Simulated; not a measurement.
**CH4FOSb: an energy map over angle C1–O2–Sb3 and dihedral C1–O2–Sb3–F4**

Aim: map the energy of CH₄FOSb, SMILES C[O][SbH][F] over two coordinates, and find its wells, ridges and stiffness.

Program: an electronic-structure code. Level of theory: RKS PBE-D4/def2-SVP. These are calculated values, not measurements.

### Step 1. The starting structure

SMILES `C[O][SbH][F]`, 8 atoms, charge 0, spin multiplicity 1.

Atoms are counted from 1 here; the program's logs count them from 0.

Bond lengths: C1–O2 1.420 Å, C1–H5 1.113 Å, C1–H6 1.111 Å, C1–H7 1.117 Å, O2–Sb3 2.002 Å, Sb3–F4 1.969 Å, Sb3–H8 1.763 Å. Angles: O2–C1–H5 112.2°, O2–C1–H6 107.9°, O2–C1–H7 112.4°, H5–C1–H6 108.3°, H5–C1–H7 107.8°, H6–C1–H7 108.1°, C1–O2–Sb3 119.1°, O2–Sb3–F4 97.3°, O2–Sb3–H8 94.6°, F4–Sb3–H8 92.0°.

Geometry (Å):

```xyz
8
CH4FOSb
C    -0.8208    0.6816    0.0530
O     0.1288    0.5339   -0.9920
Sb    1.5091   -0.9091   -0.8550
F     2.1641   -0.4574    0.9461
H    -0.3382    0.8855    1.0352
H    -1.4753    1.5434   -0.1996
H    -1.4672   -0.2220    0.1716
H     0.3917   -2.1131   -0.2149
```

This geometry comes from a loose relaxation at PBE in a small basis, which is not shown.

### Step 2. The minimum at this level

input.yaml

```yaml
crystal:
  periodic: [false, false, false]
  atoms:
    - { symbol: C, position_ang: [-0.820822, 0.681564, 0.052986] }
    - { symbol: O, position_ang: [0.128812, 0.533878, -0.992007] }
    - { symbol: Sb, position_ang: [1.509148, -0.909123, -0.854964] }
    - { symbol: F, position_ang: [2.164112, -0.457359, 0.946095] }
    - { symbol: H, position_ang: [-0.338249, 0.885491, 1.035188] }
    - { symbol: H, position_ang: [-1.475284, 1.543366, -0.199586] }
    - { symbol: H, position_ang: [-1.46719, -0.221965, 0.171588] }
    - { symbol: H, position_ang: [0.391673, -2.113051, -0.2149] }
basis:
  gaussian: { orbitals: def2-SVP }
hamiltonian:
  xc: pbe
  dispersion: d4
output:
  forces: true
relax:
  f_tol: 0.003
  max_steps: 120
```

The run is started by

```
dft run input.yaml --threads 1 --pin off --max-ram 2560MiB --backend cpu --events-out ev --progress --plain --runs-dir out
```

Standard output (excerpt; [...] marks lines left out):

```text
Warning: RAYON_NUM_THREADS=1 ignored (pool sized by the plan → 1); use --threads N
[...]
Functional definition: PBE
[...]
997 factors; their error is unknown
[...]
mean field -12392.93755242 eV, -455.4320548168 hartree, gradient 5.1e-5 eV, S^2 0.000000; 0 other end points of the search recorded, 0 dependent functions left out
[...]
reference -12392.93758441 eV, -455.4320559921 hartree; 25, 25 occupied and 63, 63 virtual orbitals, 997 factors
relax step   1: F+E_penalty+E_count = -12393.08894446 eV  Δ(F+E_penalty+E_count) = +0.000e0 eV  max|allowed force component| = 9.962e-3 eV/Å  Δτ_max = 0.0000 Å  (28 SCF iters, accepted)
[...]
relax step   6: F+E_penalty+E_count = -12393.08900624 eV  Δ(F+E_penalty+E_count) = -1.561e-6 eV  max|allowed force component| = 2.981e-3 eV/Å  Δτ_max = 0.0010 Å  (23 SCF iters, accepted)
[...]
relax step   7: F+E_penalty+E_count = -12393.08900842 eV  Δ(F+E_penalty+E_count) = -2.186e-6 eV  max|allowed force component| = 1.506e-3 eV/Å  Δτ_max = 0.0033 Å  (24 SCF iters, accepted)
997 factors; their error is unknown
[...]
mean field -12392.93759668 eV, -455.4320564430 hartree, gradient 1.7e-5 eV, S^2 0.000000; 1 other end points of the search recorded, 0 dependent functions left out
[...]
reference -12392.93762863 eV, -455.4320576174 hartree; 25, 25 occupied and 63, 63 virtual orbitals, 997 factors
Total energy: -12393.08904038 eV, -455.4376218964 hartree
Atom 0 at    -0.822183     0.678818     0.051487 Å, force    -0.001498     0.000038    -0.001033 eV/Å
Atom 1 at     0.126922     0.532016    -0.993975 Å, force     0.001506    -0.000611     0.000102 eV/Å
Atom 2 at     1.508246    -0.909761    -0.854025 Å, force    -0.000812    -0.000390    -0.001178 eV/Å
Atom 3 at     2.171565    -0.448560     0.941531 Å, force     0.000210     0.000702     0.001017 eV/Å
Atom 4 at    -0.339203     0.866396     1.036330 Å, force     0.000923     0.000243     0.001031 eV/Å
Atom 5 at    -1.465831     1.550721    -0.192259 Å, force    -0.000156     0.000547     0.000100 eV/Å
Atom 6 at    -1.479236    -0.217926     0.158432 Å, force    -0.000233    -0.000628     0.000282 eV/Å
Atom 7 at     0.391919    -2.108902    -0.203121 Å, force     0.000060     0.000099    -0.000320 eV/Å
Dipole moment:    -0.100550    -0.259394    -0.260164 e Å
```

Wall time 22 s (1 thread of Arm Neoverse V2, shared host); peak memory 0.14 GiB.

Energy and force along the way:

| step | energy from step 1 (eV) | largest force component (eV/Å) |
| --- | --- | --- |
| 1 | 0.0000 | 0.0100 |
| 2 | 0.0000 | 0.0057 |
| 3 | 0.0000 | 0.0034 |
| 4 | -0.0001 | 0.0041 |
| 5 | -0.0001 | 0.0036 |
| 6 | -0.0001 | 0.0030 |
| 7 | -0.0001 | 0.0015 |

Bond lengths before and after, largest changes first:

| bond | before (Å) | after (Å) | change (Å) |
| --- | --- | --- | --- |
| C1–H7 | 1.117 | 1.117 | -0.000 |
| C1–H6 | 1.111 | 1.111 | -0.000 |
| C1–H5 | 1.113 | 1.113 | -0.000 |
| C1–O2 | 1.420 | 1.420 | -0.000 |
| Sb3–F4 | 1.969 | 1.969 | -0.000 |
| Sb3–H8 | 1.763 | 1.763 | -0.000 |
| O2–Sb3 | 2.002 | 2.002 | +0.000 |

### Step 3. The grid

First coordinate, angle C1–O2–Sb3: 9 values from 74.0 to 164.0 °. Second coordinate, dihedral C1–O2–Sb3–F4: 9 values from −180 to 140 °, periodic.

Nothing else is relaxed (all other coordinates rigid). Energies count from the relaxed molecule at the same level. Points are written as (first, second).

Below, 3 of the grid's runs; all are launched alike.

### Step 4. Grid point (130.2°, −60°)

input.yaml

```yaml
crystal:
  periodic: [false, false, false]
  atoms:
    - { symbol: C, position_ang: [-0.919749, 0.887779, -0.103326] }
    - { symbol: O, position_ang: [0.126922, 0.532016, -0.993975] }
    - { symbol: Sb, position_ang: [1.508246, -0.909761, -0.854025] }
    - { symbol: F, position_ang: [2.34788, -0.291797, 0.81626] }
    - { symbol: H, position_ang: [-0.540211, 1.156189, 0.907751] }
    - { symbol: H, position_ang: [-1.440855, 1.773113, -0.525869] }
    - { symbol: H, position_ang: [-1.670162, 0.069787, 0.01945] }
    - { symbol: H, position_ang: [0.4558, -2.026668, 0.013544] }
basis:
  gaussian: { orbitals: def2-SVP }
hamiltonian:
  xc: pbe
  dispersion: d4
output:
  forces: true
```

The run is started by

```
dft run input.yaml --threads 1 --pin off --max-ram 2560MiB --backend cpu --events-out ev --progress --plain --runs-dir out
```

Standard output (excerpt; [...] marks lines left out):

```text
Warning: RAYON_NUM_THREADS=1 ignored (pool sized by the plan → 1); use --threads N
[...]
[... 1 set-up line as earlier in the session ...]
[...]
997 factors; their error is unknown
[...]
mean field -12392.88328571 eV, -455.4300605519 hartree, gradient 3.3e-5 eV, S^2 0.000000; 0 other end points of the search recorded, 0 dependent functions left out
[...]
reference -12392.88331809 eV, -455.4300617418 hartree; 25, 25 occupied and 63, 63 virtual orbitals, 997 factors
Total energy: -12393.02982418 eV, -455.4354457415 hartree
Atom 0 at    -0.919749     0.887779    -0.103326 Å, force     0.318215    -0.392427     0.025790 eV/Å
Atom 1 at     0.126922     0.532016    -0.993975 Å, force    -0.015823     0.219203    -0.332090 eV/Å
Atom 2 at     1.508246    -0.909761    -0.854025 Å, force    -0.431889     0.265493     0.333108 eV/Å
Atom 3 at     2.347880    -0.291797     0.816260 Å, force     0.061361    -0.045332    -0.011300 eV/Å
Atom 4 at    -0.540211     1.156189     0.907751 Å, force     0.012029     0.014464     0.013950 eV/Å
Atom 5 at    -1.440855     1.773113    -0.525869 Å, force     0.012793    -0.003211    -0.016545 eV/Å
Atom 6 at    -1.670162     0.069787     0.019450 Å, force     0.017206     0.008965     0.006475 eV/Å
Atom 7 at     0.455800    -2.026668     0.013544 Å, force     0.026107    -0.067155    -0.019389 eV/Å
Dipole moment:    -0.159441    -0.277048    -0.265040 e Å
```

It took 2.4 s on 1 thread of Arm Neoverse V2, shared host; peak memory 0.11 GiB.

Energy on the map's scale: 6 kJ/mol.

### Step 5. Point (119.0°, −60°)

input.yaml

```yaml
crystal:
  periodic: [false, false, false]
  atoms:
    - { symbol: C, position_ang: [-0.822477, 0.679355, 0.051145] }
    - { symbol: O, position_ang: [0.126922, 0.532016, -0.993975] }
    - { symbol: Sb, position_ang: [1.508246, -0.909761, -0.854025] }
    - { symbol: F, position_ang: [2.34788, -0.291797, 0.81626] }
    - { symbol: H, position_ang: [-0.339762, 0.867121, 1.036082] }
    - { symbol: H, position_ang: [-1.465846, 1.551333, -0.193068] }
    - { symbol: H, position_ang: [-1.479771, -0.217203, 0.158156] }
    - { symbol: H, position_ang: [0.4558, -2.026668, 0.013544] }
basis:
  gaussian: { orbitals: def2-SVP }
hamiltonian:
  xc: pbe
  dispersion: d4
output:
  forces: true
```

The run is started by

```
dft run input.yaml --threads 1 --pin off --max-ram 2560MiB --backend cpu --events-out ev --progress --plain --runs-dir out
```

Standard output (excerpt; [...] marks lines left out):

```text
Warning: RAYON_NUM_THREADS=1 ignored (pool sized by the plan → 1); use --threads N
[...]
[... 1 set-up line as earlier in the session ...]
[...]
997 factors; their error is unknown
[...]
mean field -12392.93295695 eV, -455.4318859362 hartree, gradient 4.5e-5 eV, S^2 0.000000; 0 other end points of the search recorded, 0 dependent functions left out
[...]
reference -12392.93298866 eV, -455.4318871014 hartree; 25, 25 occupied and 63, 63 virtual orbitals, 997 factors
Total energy: -12393.08410096 eV, -455.4374403761 hartree
Atom 0 at    -0.822477     0.679355     0.051145 Å, force     0.003461     0.013130     0.010297 eV/Å
Atom 1 at     0.126922     0.532016    -0.993975 Å, force    -0.034042    -0.063171    -0.022943 eV/Å
Atom 2 at     1.508246    -0.909761    -0.854025 Å, force     0.037199     0.025813     0.016700 eV/Å
Atom 3 at     2.347880    -0.291797     0.816260 Å, force    -0.003632    -0.011934     0.006422 eV/Å
Atom 4 at    -0.339762     0.867121     1.036082 Å, force     0.001384     0.018968     0.008920 eV/Å
Atom 5 at    -1.465846     1.551333    -0.193068 Å, force    -0.003011     0.002520     0.008080 eV/Å
Atom 6 at    -1.479771    -0.217203     0.158156 Å, force     0.002857     0.016912    -0.000107 eV/Å
Atom 7 at     0.455800    -2.026668     0.013544 Å, force    -0.004215    -0.002239    -0.027370 eV/Å
Dipole moment:    -0.153899    -0.303775    -0.236215 e Å
```

Run time: 2.6 s. Hardware: 1 thread of Arm Neoverse V2, shared host; peak memory 0.11 GiB.

Energy on the map's scale: 0.48 kJ/mol.

### Step 6. The run at (130.2°, 20°)

input.yaml

```yaml
crystal:
  periodic: [false, false, false]
  atoms:
    - { symbol: C, position_ang: [-0.919749, 0.887779, -0.103326] }
    - { symbol: O, position_ang: [0.126922, 0.532016, -0.993975] }
    - { symbol: Sb, position_ang: [1.508246, -0.909761, -0.854025] }
    - { symbol: F, position_ang: [0.569837, -2.029275, 0.466125] }
    - { symbol: H, position_ang: [-0.540211, 1.156189, 0.907751] }
    - { symbol: H, position_ang: [-1.440855, 1.773113, -0.525869] }
    - { symbol: H, position_ang: [-1.670162, 0.069787, 0.01945] }
    - { symbol: H, position_ang: [0.866168, -1.848469, -2.201008] }
basis:
  gaussian: { orbitals: def2-SVP }
hamiltonian:
  xc: pbe
  dispersion: d4
output:
  forces: true
```

The run is started by

```
dft run input.yaml --threads 1 --pin off --max-ram 2560MiB --backend cpu --events-out ev --progress --plain --runs-dir out
```

Standard output (excerpt; [...] marks lines left out):

```text
Warning: RAYON_NUM_THREADS=1 ignored (pool sized by the plan → 1); use --threads N
[...]
[... 1 set-up line as earlier in the session ...]
[...]
997 factors; their error is unknown
[...]
mean field -12392.72757188 eV, -455.4243381743 hartree, gradient 3.6e-5 eV, S^2 0.000000; 0 other end points of the search recorded, 0 dependent functions left out
[...]
reference -12392.72760463 eV, -455.4243393776 hartree; 25, 25 occupied and 63, 63 virtual orbitals, 997 factors
Total energy: -12392.87352714 eV, -455.4297019310 hartree
Atom 0 at    -0.919749     0.887779    -0.103326 Å, force     0.335974    -0.484062    -0.074130 eV/Å
Atom 1 at     0.126922     0.532016    -0.993975 Å, force    -0.123944     0.298303    -0.228970 eV/Å
Atom 2 at     1.508246    -0.909761    -0.854025 Å, force    -0.353292    -0.035738     0.214835 eV/Å
Atom 3 at     0.569837    -2.029275     0.466125 Å, force     0.082948     0.018259     0.059892 eV/Å
Atom 4 at    -0.540211     1.156189     0.907751 Å, force    -0.057730     0.054494     0.096915 eV/Å
Atom 5 at    -1.440855     1.773113    -0.525869 Å, force     0.043532     0.007315    -0.025926 eV/Å
Atom 6 at    -1.670162     0.069787     0.019450 Å, force     0.048089     0.066252     0.017588 eV/Å
Atom 7 at     0.866168    -1.848469    -2.201008 Å, force     0.024423     0.075177    -0.060206 eV/Å
Dipole moment:     0.296215     0.144555    -0.098067 e Å
```

Wall time 2.6 s (1 thread of Arm Neoverse V2, shared host); peak memory 0.11 GiB.

Energy on the map's scale: 21 kJ/mol.

### Step 7. Energy over the grid

81 points were computed. Energies in kJ/mol, from the relaxed molecule at the same level:

```
dihedral C1–O2–Sb3–F4 (°) ↓, angle C1–O2–Sb3 (°) →  74.0  85.2  96.5  107.7  119.0  130.2  141.5  152.7  164.0
                                               140   258   116    53     26     19     24     34     47     57
                                               100   263   113    45     17     11     16     28     43     55
                                                60   251   102    40     16     11     17     29     42     54
                                                20   424   177    67     27     17     21     31     43     54
                                               −20   453   181    60     17      7     12     24     39     51
                                               −60   385   151    49     10      0      6     19     35     50
                                              −100   425   186    72     25     10     13     24     39     52
                                              −140   296   123    53     26     20     24     33     45     55
                                              −180   223    98    49     31     26     30     39     49     57
```

The dipole moment (D) at each point:

```
dihedral C1–O2–Sb3–F4 (°) ↓, angle C1–O2–Sb3 (°) →  74.0  85.2  96.5  107.7  119.0  130.2  141.5  152.7  164.0
                                               140  4.44  3.92  3.61   3.46   3.37   3.29   3.17   3.02   2.82
                                               100  3.79  3.37  3.14   3.01   2.93   2.86   2.79   2.70   2.61
                                                60  2.57  2.42  2.33   2.26   2.22   2.20   2.21   2.25   2.32
                                                20  1.68  1.74  1.70   1.65   1.62   1.65   1.76   1.92   2.15
                                               −20  1.59  1.57  1.49   1.43   1.42   1.49   1.63   1.85   2.10
                                               −60  2.06  2.14  2.09   2.03   1.99   1.99   2.04   2.13   2.25
                                              −100  2.82  2.86  2.84   2.82   2.78   2.74   2.68   2.62   2.56
                                              −140  4.02  3.62  3.40   3.31   3.27   3.21   3.10   2.95   2.77
                                              −180  4.63  4.03  3.68   3.52   3.44   3.37   3.25   3.08   2.85
```

### Step 8. Outcome

| quantity | value |
| --- | --- |
| lowest point | (119.0°, −60°), 0.48 kJ/mol |
| highest computed point | (74.0°, −20°), 453 kJ/mol above the lowest |
| dipole moment (D) | 1.42 at (119.0°, −20°) to 4.63 at (74.0°, −180°); 1.99 at the lowest point |
| time for the whole task | 12 min on 1 thread, shared host |

The lowest computed point is at (119.0°, −60°), 0.48 kJ/mol from the relaxed molecule at the same level. The highest computed point, (74.0°, −20°), lies 453 kJ/mol above the lowest. Between some neighbouring points the energy changes steeply; a change of electronic state there was not ruled out.
